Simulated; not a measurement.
**CH4AlFS: rigid scan of one bond length from a Python script**

The task is a rigid scan of one bond length, for CH4AlFS.

All numbers are computed with the Python package of the program. Level of theory: B3LYP/cc-pVDZ.

## 1. Starting point

Bond lengths: F1–Al2 1.760 Å, Al2–C3 1.966 Å, C3–S4 1.754 Å, Al2–H5 1.599 Å, C3–H6 1.134 Å, C3–H7 1.153 Å, S4–H8 1.378 Å. Angles: F1–Al2–C3 118.0°, F1–Al2–H5 121.4°, C3–Al2–H5 120.5°, Al2–C3–S4 112.7°, Al2–C3–H6 109.4°, Al2–C3–H7 110.3°, S4–C3–H6 110.1°, S4–C3–H7 108.2°, H6–C3–H7 105.9°, C3–S4–H8 95.8°.

The script holds or builds the structure itself.

## 2. Script

Input file ch4alfs_scan.py:

```python
"""Stretching a bond of CH4AlFS, the rest held rigid."""

import warnings

import dft as az
import matplotlib.pyplot as plt
import numpy as np

warnings.simplefilter("ignore", az.DeckWarning)

geometry_ang = [
    ("F", [-2.1627, 0.6237, -1.3587]),
    ("Al", [-0.568, 1.1016, -0.7867]),
    ("C", [0.4479, -0.1847, 0.2998]),
    ("S", [-0.4151, -1.6904, 0.5506]),
    ("H", [0.0628, 2.521, -1.1666]),
    ("H", [0.7074, 0.2871, 1.2975]),
    ("H", [1.4553, -0.4276, -0.2054]),
    ("H", [0.5645, -2.2878, 1.3135]),
]
geometry = az.Crystal.molecule()
for symbol, xyz in geometry_ang:
    geometry = geometry.atom(symbol, xyz)

symbols = [site.symbol for site in geometry.cartesian_sites]
start = np.array([site.position_ang for site in geometry.cartesian_sites])
axis = (start[1] - start[2]) / np.linalg.norm(start[1] - start[2])
moving = [0, 1, 4]
lengths, energies = [1.731, 1.809, 1.888, 1.966, 2.045, 2.124, 2.202, 2.32], []
for length in lengths:
    xyz = start.copy()
    xyz[moving] += (length - np.linalg.norm(start[1] - start[2])) * axis
    point = az.Crystal.molecule()
    for symbol, xyz in zip(symbols, xyz):
        point = point.atom(symbol, xyz.tolist())
    calc = (
        point.calculation()
        .basis(gaussian="cc-pVDZ")
        .functional("B3LYP")
        .accuracy("medium")
    )
    report = calc.run().report
    energies.append(report["free_energy_ev"])
    print(f"r = {length:6.3f} A  E = {energies[-1]:.5f} eV  <S^2> = {abs(report['mean_field']['state']['spin_squared']):.3f}")

# quartic fit about the minimum
fit = np.polynomial.Polynomial.fit(lengths, np.array(energies) - min(energies), 4).convert()
roots = [r.real for r in fit.deriv().roots() if abs(r.imag) < 1e-9 and fit.deriv(2)(r.real) > 0]
r_e = min(roots, key=lambda r: abs(r - lengths[int(np.argmin(energies))]))
print(f"minimum of the fit at {r_e:.4f} A, force constant {fit.deriv(2)(r_e):.2f} eV/A^2")
plt.figure(figsize=(4.5, 3))
plt.plot(lengths, np.array(energies) - min(energies), "o-")
plt.xlabel("bond length (A)")
plt.ylabel("E - E(min) (eV)")
plt.tight_layout()
plt.savefig("scan.png", dpi=100)
```

## 3. The input behind the calls

The engine receives this input (first run):

```yaml
crystal:
  periodic: [false, false, false]
  atoms:
    - { symbol: F, position_ang: [-2.0410422241041584, 0.46966082573597673, -1.228587613435543] }
    - { symbol: Al, position_ang: [-0.44634222410415814, 0.9475608257359767, -0.6565876134355427] }
    - { symbol: C, position_ang: [0.4479, -0.1847, 0.2998] }
    - { symbol: S, position_ang: [-0.4151, -1.6904, 0.5506] }
    - { symbol: H, position_ang: [0.18445777589584178, 2.3669608257359767, -1.036487613435543] }
    - { symbol: H, position_ang: [0.7074, 0.2871, 1.2975] }
    - { symbol: H, position_ang: [1.4553, -0.4276, -0.2054] }
    - { symbol: H, position_ang: [0.5645, -2.2878, 1.3135] }
accuracy: medium
basis:
  gaussian:
    orbitals: cc-pVDZ
hamiltonian:
  xc: b3lyp
```

## 4. Launch

The run is started by

```console
> python ch4alfs_scan.py
```

The log of the run:

```text
r =  1.731 A  E = -21253.39998 eV  <S^2> = 0.000
r =  1.809 A  E = -21253.73728 eV  <S^2> = 0.000
r =  1.888 A  E = -21253.91228 eV  <S^2> = 0.000
r =  1.966 A  E = -21253.96494 eV  <S^2> = 0.000
r =  2.045 A  E = -21253.93010 eV  <S^2> = 0.000
r =  2.124 A  E = -21253.83159 eV  <S^2> = 0.000
r =  2.202 A  E = -21253.69025 eV  <S^2> = 0.000
r =  2.320 A  E = -21253.42255 eV  <S^2> = 0.000
minimum of the fit at 1.9696 A, force constant 14.07 eV/A^2
```

Run time: 11 s. Hardware: 1 thread of AMD EPYC 9R45 (Zen 5), shared host; peak memory 0.27 GiB.

## 5. Inputs of later runs

The engine's inputs for some of the other runs:

Run 3, against run 1:

```diff
@@ -4,2 +4,2 @@
-    - { symbol: F, position_ang: [-2.0410422241041584, 0.46966082573597673, -1.228587613435543] }
-    - { symbol: Al, position_ang: [-0.44634222410415814, 0.9475608257359767, -0.6565876134355427] }
+    - { symbol: F, position_ang: [-2.1221491156029177, 0.5723557706467497, -1.315331030714214] }
+    - { symbol: Al, position_ang: [-0.5274491156029176, 1.0502557706467497, -0.743331030714214] }
@@ -8 +8 @@
-    - { symbol: H, position_ang: [0.18445777589584178, 2.3669608257359767, -1.036487613435543] }
+    - { symbol: H, position_ang: [0.10335088439708229, 2.4696557706467495, -1.1232310307142142] }
```

Run 6, against run 1:

```diff
@@ -4,2 +4,2 @@
-    - { symbol: F, position_ang: [-2.0410422241041584, 0.46966082573597673, -1.228587613435543] }
-    - { symbol: Al, position_ang: [-0.44634222410415814, 0.9475608257359767, -0.6565876134355427] }
+    - { symbol: F, position_ang: [-2.2440677550532824, 0.7267252419775936, -1.445722409553491] }
+    - { symbol: Al, position_ang: [-0.6493677550532825, 1.2046252419775936, -0.8737224095534909] }
@@ -8 +8 @@
-    - { symbol: H, position_ang: [0.18445777589584178, 2.3669608257359767, -1.036487613435543] }
+    - { symbol: H, position_ang: [-0.018567755053282536, 2.6240252419775936, -1.2536224095534911] }
```

Run 7, against run 1:

```diff
@@ -4,2 +4,2 @@
-    - { symbol: F, position_ang: [-2.0410422241041584, 0.46966082573597673, -1.228587613435543] }
-    - { symbol: Al, position_ang: [-0.44634222410415814, 0.9475608257359767, -0.6565876134355427] }
+    - { symbol: F, position_ang: [-2.284362898600437, 0.7777456604682961, -1.488817865271557] }
+    - { symbol: Al, position_ang: [-0.6896628986004368, 1.255645660468296, -0.9168178652715568] }
@@ -8 +8 @@
-    - { symbol: H, position_ang: [0.18445777589584178, 2.3669608257359767, -1.036487613435543] }
+    - { symbol: H, position_ang: [-0.058862898600436905, 2.675045660468296, -1.296717865271557] }
```

Lines on the test bed's own set-up are left out of the output.

## 6. Run by run

The 8 runs, in the order started:

| run | distance (Å) | energy from run 4 (eV) | SCF cycles | CPU time (s) |
| --- | --- | --- | --- | --- |
| 1 | 1.73 | 0.5650 | 17 | 1.4 |
| 2 | 1.81 | 0.2277 | 17 | 1.3 |
| 3 | 1.89 | 0.0527 | 17 | 1.2 |
| 4 | 1.97 | 0.0000 | 17 | 1.2 |
| 5 | 2.04 | 0.0348 | 17 | 1.2 |
| 6 | 2.12 | 0.1334 | 17 | 1.2 |
| 7 | 2.20 | 0.2747 | 17 | 1.1 |
| 8 | 2.32 | 0.5424 | 18 | 1.2 |

## 7. Results

| quantity | value |
| --- | --- |
| bond length at the fit's minimum | 1.9696 Å |
| runs compared | 8 |
| range of energy | 0.565 eV |
| lowest point, distance (Å) | 1.97 |

**Reading.** The curve has its lowest point inside the range, at 1.97. The ends stand 0.565 and 0.542 eV above it. Notes:
- The rest of the molecule is held rigid at a force-field or estimated start geometry, and the basis set is modest; single-reference methods fail as a bond breaks.
- b3lyp holds the VWN-RPA fit, as in Gaussian; the form of ORCA and Turbomole is b3lyp5.
- The orbitals are restricted, so S² is zero by construction.
